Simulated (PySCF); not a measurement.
**B2PLYP/cc-pVDZ run of CH3NOSSi (SMILES [H]/N=C1/S[SiH]1O)**

Aim: the vertical ionisation energy of CH3NOSSi at B2PLYP/cc-pVDZ, from 2 runs. Input form: a Python script.

The results are computed with PySCF 2.14.0.

## 1. The structure to begin with

CH3NOSSi: 8 atoms, total charge 0, spin state singlet. SMILES: `[H]/N=C1/S[SiH]1O`. Geometry: relaxed at PBE0-D4/def2-TZVP. This is one conformer, not always the lowest.

Bond lengths: N1–C2 1.252 Å, C2–S3 1.831 Å, C2–Si4 1.825 Å, S3–Si4 2.100 Å, Si4–O5 1.628 Å, N1–H6 1.020 Å, Si4–H7 1.472 Å, O5–H8 0.960 Å. Some angles: N1–C2–S3 127.6°, N1–C2–Si4 162.3°, S3–C2–Si4 70.1°, C2–S3–Si4 54.8°, C2–Si4–S3 55.1°, C2–Si4–O5 124.0°, S3–Si4–O5 121.8°, C2–N1–H6 110.6°, C2–Si4–H7 122.3°, S3–Si4–H7 120.6°.

## 2. The energy at B2PLYP/cc-pVDZ

File job.py:

```python
# N=C1S[SiH]1O
from pyscf import gto, dft, mp

system = gto.M(
    atom=[
    ('N', (0.190900, 1.673800, 1.393300)),
    ('C', (0.219800, 0.565600, 0.811600)),
    ('S', (-0.007900, -1.092800, 1.554500)),
    ('Si', (0.323000, -0.715300, -0.484600)),
    ('O', (-0.831600, -0.972800, -1.603400)),
    ('H', (0.347300, 2.431900, 0.729100)),
    ('H', (1.597600, -1.091500, -1.118200)),
    ('H', (-1.746800, -0.856000, -1.337900)),
],
    spin=0,
    max_memory=1860,
    charge=0,
    basis='cc-pvdz',
    verbose=4,
)

ks = dft.RKS(system)
ks.xc = '0.53*HF + 0.47*B88, 0.73*LYP'
ks.conv_tol = 1e-10
ks.grids.level = 5
ks.kernel()
if not ks.converged:
    ks = ks.newton().run(ks.mo_coeff, ks.mo_occ)

pt = mp.MP2(ks, frozen=13).run()
e_final = ks.e_tot + 0.27 * pt.e_corr
print('PT2 part  %.8f' % (0.27 * pt.e_corr))
print('Final energy', e_final)
```

Started as:

```
$ OMP_NUM_THREADS=1 python job.py
```

The program printed:

```text
PySCF version 2.14.0

[... 82 lines left out ...]
converged SCF energy = -856.931896138428
[... 1 line left out ...]
******** <class 'pyscf.mp.mp2.RMP2'> ********
nocc = 14, nmo = 80
frozen orbitals 13
E(RMP2) = -857.804036782591  E_corr = -0.872140644163791
E(SCS-RMP2) = -857.777428003934  E_corr = -0.845531865506847
E_corr(same-spin) = -0.231965662488117
E_corr(oppo-spin) = -0.640174981675674
PT2 part  -0.23547797
Final energy -857.1673741123519
```

Wall time 29 s (1 thread of Arm Neoverse V1, shared host); peak memory 0.48 GiB.

## 3. The doublet cation

File input.py:

```python
from pyscf import gto, dft, mp

mol = gto.Mole()
mol.atom = [
    ('N', (0.190900, 1.673800, 1.393300)),
    ('C', (0.219800, 0.565600, 0.811600)),
    ('S', (-0.007900, -1.092800, 1.554500)),
    ('Si', (0.323000, -0.715300, -0.484600)),
    ('O', (-0.831600, -0.972800, -1.603400)),
    ('H', (0.347300, 2.431900, 0.729100)),
    ('H', (1.597600, -1.091500, -1.118200)),
    ('H', (-1.746800, -0.856000, -1.337900)),
]
mol.spin = 1
mol.charge = 1
mol.basis = 'cc-pvdz'
mol.max_memory = 1860
mol.verbose = 3
mol.build()

myscf = dft.UKS(mol)
myscf.xc = '0.53*HF + 0.47*B88, 0.73*LYP'
myscf.conv_tol = 1e-10
myscf.grids.level = 5
myscf.kernel()
if not myscf.converged:
    myscf = myscf.newton().run(myscf.mo_coeff, myscf.mo_occ)

pt = mp.MP2(myscf, frozen=13).run()
e_final = myscf.e_tot + 0.27 * pt.e_corr
print('PT2 part  %.8f' % (0.27 * pt.e_corr))
print(f'total energy: {e_final:.8f} hartree')
```

Started as:

```
$ OMP_NUM_THREADS=1 python input.py
```

The program printed:

```text
WARN: HOMO -0.253070735612143 >= LUMO -0.253070735612144

converged SCF energy = -856.607621508944  <S^2> = 0.77530434  2S+1 = 2.0251463
E(UMP2) = -857.481906700294  E_corr = -0.874285191349468
E(SCS-UMP2) = -857.45128957851  E_corr = -0.843668069565414
PT2 part  -0.23605700
total energy: -856.84367851 hartree
```

Wall time 99 s (1 thread of Arm Neoverse V1, shared host); peak memory 0.51 GiB.

## 4. Summary of results

At B2PLYP/cc-pVDZ, 13 core orbitals frozen:

| quantity | value |
| --- | --- |
| singlet CH3NOSSi: total energy | -857.16737 Eh |
| singlet CH3NOSSi: dipole moment (SCF part) | 2.66 D |
| singlet CH3NOSSi: HOMO energy (SCF part's orbitals) | -7.92 eV |
| singlet CH3NOSSi: LUMO energy (SCF part's orbitals) | 0.61 eV |
| singlet CH3NOSSi: HOMO–LUMO gap (SCF part's orbitals) | 8.53 eV |
| doublet cation: total energy | -856.84368 Eh |
| doublet cation: HOMO energy (SCF part's orbitals) (highest over α and β) | -14.52 eV |
| doublet cation: LUMO energy (SCF part's orbitals) (lowest over α and β) | -9.67 eV |
| doublet cation: ⟨S²⟩ | 0.775 |
| vertical ionisation energy (to the doublet cation) | 8.808 eV |

What this shows: The vertical ionisation energy comes to 8.81 eV (850 kJ/mol). The negative HOMO energy of the first species, 7.92 eV, lies 0.89 eV below that difference. Mulliken charges (singlet CH3NOSSi) run from -0.37 on O5 to +0.59 on Si4. Mulliken charges (doublet cation) run from -0.29 on O5 to +0.71 on Si4; they depend strongly on the basis.
